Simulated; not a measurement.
# In2O3: relaxing the atoms

The task, for In2O3: 5 runs in a chain (relaxing the atoms).

Computed with an electronic-structure code (DFT LDA, scalar-relativistic, plane waves, PAW, unless a step's input says otherwise).

## 1. The structure to begin with

Symmetry: R-3c, No. 167, trigonal system. The conventional cell has a = 5.465 Å, b = 5.465 Å, c = 14.395 Å, α = 90.00°, β = 90.00°, γ = 120.00°. In (site symmetry 3) has 6 O at 2.11 to 2.24 Å as nearest neighbours. O (site symmetry 2) is surrounded by 4 In at 2.11 to 2.24 Å.

Coordinates:

```
In O
1.0
     2.73260    1.57767    4.79839
    -2.73260    1.57767    4.79839
     0.00000   -3.15534    4.79839
In O
4 6
Direct
  0.35759 0.35759 0.35759
  0.14241 0.14241 0.14241
  0.64241 0.64241 0.64241
  0.85759 0.85759 0.85759
  0.54549 0.95451 0.25000
  0.25000 0.54549 0.95451
  0.95451 0.25000 0.54549
  0.45451 0.04549 0.75000
  0.75000 0.45451 0.04549
  0.04549 0.75000 0.45451
```

## 2. Relaxing the atoms: In2O3, no spin

Contents of input.yaml:

```yaml
crystal:
  lattice:
    - [2.7326005, 1.57766763, 4.79838648]
    - [-2.7326005, 1.57766763, 4.79838648]
    - [0.0, -3.15533527, 4.79838648]
  atoms:
    - { symbol: In, position: [0.3575925, 0.3575925, 0.3575925] }
    - { symbol: In, position: [0.1424075, 0.1424075, 0.1424075] }
    - { symbol: In, position: [0.6424075, 0.6424075, 0.6424075] }
    - { symbol: In, position: [0.8575925, 0.8575925, 0.8575925] }
    - { symbol: O, position: [0.5454853, 0.9545147, 0.2499999] }
    - { symbol: O, position: [0.2500001, 0.5454853, 0.9545146] }
    - { symbol: O, position: [0.9545147, 0.25, 0.5454852] }
    - { symbol: O, position: [0.4545147, 0.0454852, 0.7500001] }
    - { symbol: O, position: [0.7499999, 0.4545147, 0.0454854] }
    - { symbol: O, position: [0.0454853, 0.7499999, 0.4545147] }
scf:
  occupations: { method: fixed }
output:
  forces: true
  stress: true
  write_density: true
  write_potential: true
  elf: true
  volumetric_format: npy
hamiltonian:
  xc: lda
kpoints:
  mp_grid: { grid: [5, 5, 5] }
relax:
  f_tol: 0.01
```

Started as:

```console
> dft run input.yaml --threads 8 --pin off --max-ram 18432MiB --backend cpu --events-out ev --progress --plain --runs-dir out
```

Log, shortened:

```text
Warning: the atoms were moved onto the symmetric positions of the space group found under crystal.symmetry.tolerance 1.0e-5 (fractional; no operation is sought that the atoms, as they stand in a round, miss by more than twice it, and no atom is moved by as much as it), and the run uses [...]
Warning: output.stress: scf.convergence.dr2_threshold = 1e-7 eV (the SCF's general default) is looser than the 1e-9 eV advised for a printed stress (1e-10 eV for each atom of the cell: 10). What an SCF threshold leaves in a stress goes as its square root, and in the free energy as the [...]
Warning: RAYON_NUM_THREADS=8 ignored (pool sized by the plan → 8); use --threads N
[...]
Pseudopotentials: kind: paw
Pseudopotential: In, paw, valence charge 13, recommended cutoff 420 eV (normal), In.paw
Pseudopotential: O, paw, valence charge 6, recommended cutoff 420 eV (normal), O.paw
Functional definition: SPW92
[...]
Crystal: 10 atoms, lattice volume = 124.119 Å³
Basis set: ecut = 420 eV, 2417 PW (Γ)
[...]
        0.000000      -0.502046       0.000000
       -0.000000       0.000000      -0.512783
  P = ⅓ Tr σ = -0.5056 GPa (-5.056 kbar)
--- Band table (eV; the first three rows and the last of 19) ---
[...]
--- Relaxed structure (2 steps of the walk, 2 accepted, 0 SCFs on fresh bases) ---
  F+E_penalty+E_count = -25161.36760873 eV   max|allowed force component| = 7.364e-3 eV/Å
  atoms:
    - { symbol: In, position: [0.35759250000000004, 0.35759250000000004, 0.35759250000000004] }
    - { symbol: In, position: [0.14240750000000002, 0.14240750000000002, 0.14240750000000005] }
    - { symbol: In, position: [0.6424075000000001, 0.6424075000000001, 0.6424075000000001] }
    - { symbol: In, position: [0.8575925000000001, 0.8575925000000001, 0.8575925] }
    - { symbol: O, position: [0.5454853, 0.9545147000000002, 0.25000000000000006] }
    - { symbol: O, position: [0.25, 0.5454853, 0.9545147] }
    - { symbol: O, position: [0.9545147000000002, 0.25, 0.5454853000000001] }
    - { symbol: O, position: [0.45451470000000005, 0.045485300000000006, 0.75] }
    - { symbol: O, position: [0.75, 0.45451469999999994, 0.045485300000000006] }
    - { symbol: O, position: [0.04548529999999995, 0.75, 0.45451470000000005] }
```

Wall time 4 s (8 threads of Arm Neoverse N1, shared host); peak memory 0.65 GiB.

Step by step:

```
step  E - E(step 1) (eV/cell)  largest force component (eV/Å)
   1                   0.0000                          0.0074
   2                   0.0000                          0.0074
```

Step 1 is the start.

Axes a, b and c in the maps are those of this run's conventional cell (a, b, c = 5.465, 5.465, 14.395 Å).

Density in a lattice plane of the grid's cell (edges 5.47 and 14.40 Å, at 0.333 of the third edge), which holds In and O.

Ten even steps from ' ' (0.03 e/Å³) to '@' (9.79 e/Å³):
```
::..        ==**..  
++::              ..
                    
      ..            
    ..**--          
      ..    ##@@..  
            ::--    
++                ==
::                ::
            ==**..  
      ::..  ==**..  
    ..++::          
                    
..                  
**--              ..
..          ##@@..  
            ::--    
      --++..        
      ..--          
            ==**..  
```
Columns run along the first of these edges and rows up along the second, over one cell in 10 and 20 even steps from the bottom left corner. Atoms in the plane (fractional): In at (0.67, 0.69), In at (0.67, 0.48), In at (0.67, 0.98), In at (0.67, 0.19), O at (0.96, 0.58), O at (0.37, 0.08).

ELF in the same plane.

Ten even steps from ' ' (0.00) to '@' (0.82):
```
@@@@==    ::..  ::##
##@@++    ....::::@@
**==..            ==
  ..++@@%%--        
  --@@++@@--::--..  
  ..##@@##::    ::..
**::      ..::..::==
##%%::      ....**@@
@@##..      ....==@@
::  ..::..::    ::..
  ::@@@@@@::..  ::..
  ::@@##@@==..::..  
    ::**++..        
@@##::          ..##
++@@**    ..::--::@@
@@%%::    ::    ::==
    ..++**..::..::  
    **@@##@@....    
    ++@@@@##......  
::..  ::::::    ::..
```
Columns run along the first of these edges and rows up along the second, over one cell in 10 and 20 even steps from the bottom left corner. Atoms in the plane (fractional): In at (0.67, 0.69), In at (0.67, 0.48), In at (0.67, 0.98), In at (0.67, 0.19), O at (0.96, 0.58), O at (0.37, 0.08).

Both are smooth fields of the valence electrons: close to the nuclei they are not physical.

Outside the cores ELF peaks at 0.84 in the shell around O, 0.6 Å from O.

## 3. Relaxing the atoms

Contents of input.yaml:

```yaml
crystal:
  lattice:
    - [2.71811375, 1.5693037, 4.72320886]
    - [-2.71811375, 1.5693037, 4.72320886]
    - [0.0, -3.13860741, 4.72320886]
  atoms:
    - { symbol: In, position: [0.3584474, 0.3584474, 0.3584474] }
    - { symbol: In, position: [0.1415526, 0.1415526, 0.1415526] }
    - { symbol: In, position: [0.6415526, 0.6415526, 0.6415526] }
    - { symbol: In, position: [0.8584474, 0.8584474, 0.8584474] }
    - { symbol: O, position: [0.5451615, 0.9548386, 0.25] }
    - { symbol: O, position: [0.2500002, 0.5451615, 0.9548385] }
    - { symbol: O, position: [0.9548385, 0.2500001, 0.5451614] }
    - { symbol: O, position: [0.4548385, 0.0451614, 0.7500001] }
    - { symbol: O, position: [0.7499999, 0.4548386, 0.0451616] }
    - { symbol: O, position: [0.0451615, 0.7499999, 0.4548386] }
scf:
  occupations: { method: fixed }
output:
  forces: true
  stress: true
hamiltonian:
  xc: lda
kpoints:
  mp_grid: { grid: [5, 5, 5] }
relax:
  f_tol: 0.01
```

Started as:

```console
> dft run input.yaml --threads 8 --pin off --max-ram 18432MiB --backend cpu --events-out ev --progress --plain --runs-dir out
```

Log, shortened:

```text
Warning: the atoms were moved onto the symmetric positions of the space group found under crystal.symmetry.tolerance 1.0e-5 (fractional; no operation is sought that the atoms, as they stand in a round, miss by more than twice it, and no atom is moved by as much as it), and the run uses [...]
Warning: output.stress: scf.convergence.dr2_threshold = 1e-7 eV (the SCF's general default) is looser than the 1e-9 eV advised for a printed stress (1e-10 eV for each atom of the cell: 10). What an SCF threshold leaves in a stress goes as its square root, and in the free energy as the [...]
Warning: RAYON_NUM_THREADS=8 ignored (pool sized by the plan → 8); use --threads N
[...]
[... 1 set-up line as earlier in the session ...]
[...]
  atoms:
    - { symbol: In, position: [0.35844739999999986, 0.35844739999999997, 0.3584474000000001] }
    - { symbol: In, position: [0.14155259999999997, 0.14155260000000003, 0.14155260000000003] }
    - { symbol: In, position: [0.6415525999999999, 0.6415525999999999, 0.6415525999999999] }
    - { symbol: In, position: [0.8584473999999999, 0.8584473999999999, 0.8584473999999999] }
    - { symbol: O, position: [0.5451614666666665, 0.9548385333333334, 0.2499999999999999] }
    - { symbol: O, position: [0.2499999999999999, 0.5451614666666666, 0.9548385333333334] }
    - { symbol: O, position: [0.9548385333333334, 0.2500000000000001, 0.5451614666666666] }
    - { symbol: O, position: [0.45483853333333324, 0.04516146666666665, 0.75] }
    - { symbol: O, position: [0.75, 0.45483853333333335, 0.04516146666666665] }
    - { symbol: O, position: [0.04516146666666648, 0.75, 0.45483853333333324] }
```

Wall time 2.7 s (8 threads of Arm Neoverse N1, shared host); peak memory 0.62 GiB.

The steps of the relaxation:

```csv
step,energy from step 1 (eV/cell),largest force component (eV/Å)
1,0.0000,0.0067
2,0.0000,0.0066
```

Step 1 is the start.

## 4. Relaxing the atoms

Contents of input.yaml:

```yaml
crystal:
  lattice:
    - [2.70411177, 1.56121966, 4.65550061]
    - [-2.70411177, 1.56121966, 4.65550061]
    - [0.0, -3.12243931, 4.65550061]
  atoms:
    - { symbol: In, position: [0.3594085, 0.3594085, 0.3594085] }
    - { symbol: In, position: [0.1405915, 0.1405915, 0.1405915] }
    - { symbol: In, position: [0.6405915, 0.6405915, 0.6405915] }
    - { symbol: In, position: [0.8594085, 0.8594085, 0.8594085] }
    - { symbol: O, position: [0.5443388, 0.9556613, 0.2499999] }
    - { symbol: O, position: [0.25, 0.5443388, 0.9556612] }
    - { symbol: O, position: [0.9556612, 0.2499999, 0.5443388] }
    - { symbol: O, position: [0.4556612, 0.0443387, 0.7500001] }
    - { symbol: O, position: [0.75, 0.4556612, 0.0443388] }
    - { symbol: O, position: [0.0443388, 0.7500001, 0.4556612] }
scf:
  occupations: { method: fixed }
output:
  forces: true
  stress: true
hamiltonian:
  xc: lda
kpoints:
  mp_grid: { grid: [5, 5, 5] }
relax:
  f_tol: 0.01
```

Started as:

```console
> dft run input.yaml --threads 8 --pin off --max-ram 18432MiB --backend cpu --events-out ev --progress --plain --runs-dir out
```

Log, shortened:

```text
Warning: the atoms were moved onto the symmetric positions of the space group found under crystal.symmetry.tolerance 1.0e-5 (fractional; no operation is sought that the atoms, as they stand in a round, miss by more than twice it, and no atom is moved by as much as it), and the run uses [...]
Warning: output.stress: scf.convergence.dr2_threshold = 1e-7 eV (the SCF's general default) is looser than the 1e-9 eV advised for a printed stress (1e-10 eV for each atom of the cell: 10). What an SCF threshold leaves in a stress goes as its square root, and in the free energy as the [...]
Warning: RAYON_NUM_THREADS=8 ignored (pool sized by the plan → 8); use --threads N
[...]
[... 1 set-up line as earlier in the session ...]
[...]
  atoms:
    - { symbol: In, position: [0.35940849999999996, 0.35940849999999996, 0.3594085] }
    - { symbol: In, position: [0.14059150000000004, 0.14059150000000004, 0.1405915] }
    - { symbol: In, position: [0.6405914999999999, 0.6405914999999999, 0.6405914999999999] }
    - { symbol: In, position: [0.8594084999999999, 0.8594084999999999, 0.8594085] }
    - { symbol: O, position: [0.5443387833333333, 0.9556612166666667, 0.24999999999999994] }
    - { symbol: O, position: [0.25, 0.5443387833333333, 0.9556612166666667] }
    - { symbol: O, position: [0.9556612166666667, 0.25, 0.5443387833333334] }
    - { symbol: O, position: [0.4556612166666667, 0.044338783333333354, 0.75] }
    - { symbol: O, position: [0.75, 0.4556612166666667, 0.0443387833333333] }
    - { symbol: O, position: [0.044338783333333354, 0.75, 0.4556612166666667] }
```

Run time: 2.6 s. Hardware: 8 threads of Arm Neoverse N1, shared host; peak memory 0.62 GiB.

The steps of the relaxation:

| step | energy from step 1 (eV/cell) | largest force component (eV/Å) |
| --- | --- | --- |
| 1 | 0.0000 | 0.0088 |
| 2 | 0.0000 | 0.0088 |

Step 1 is the start.

(Continued in part 2 of 3.)
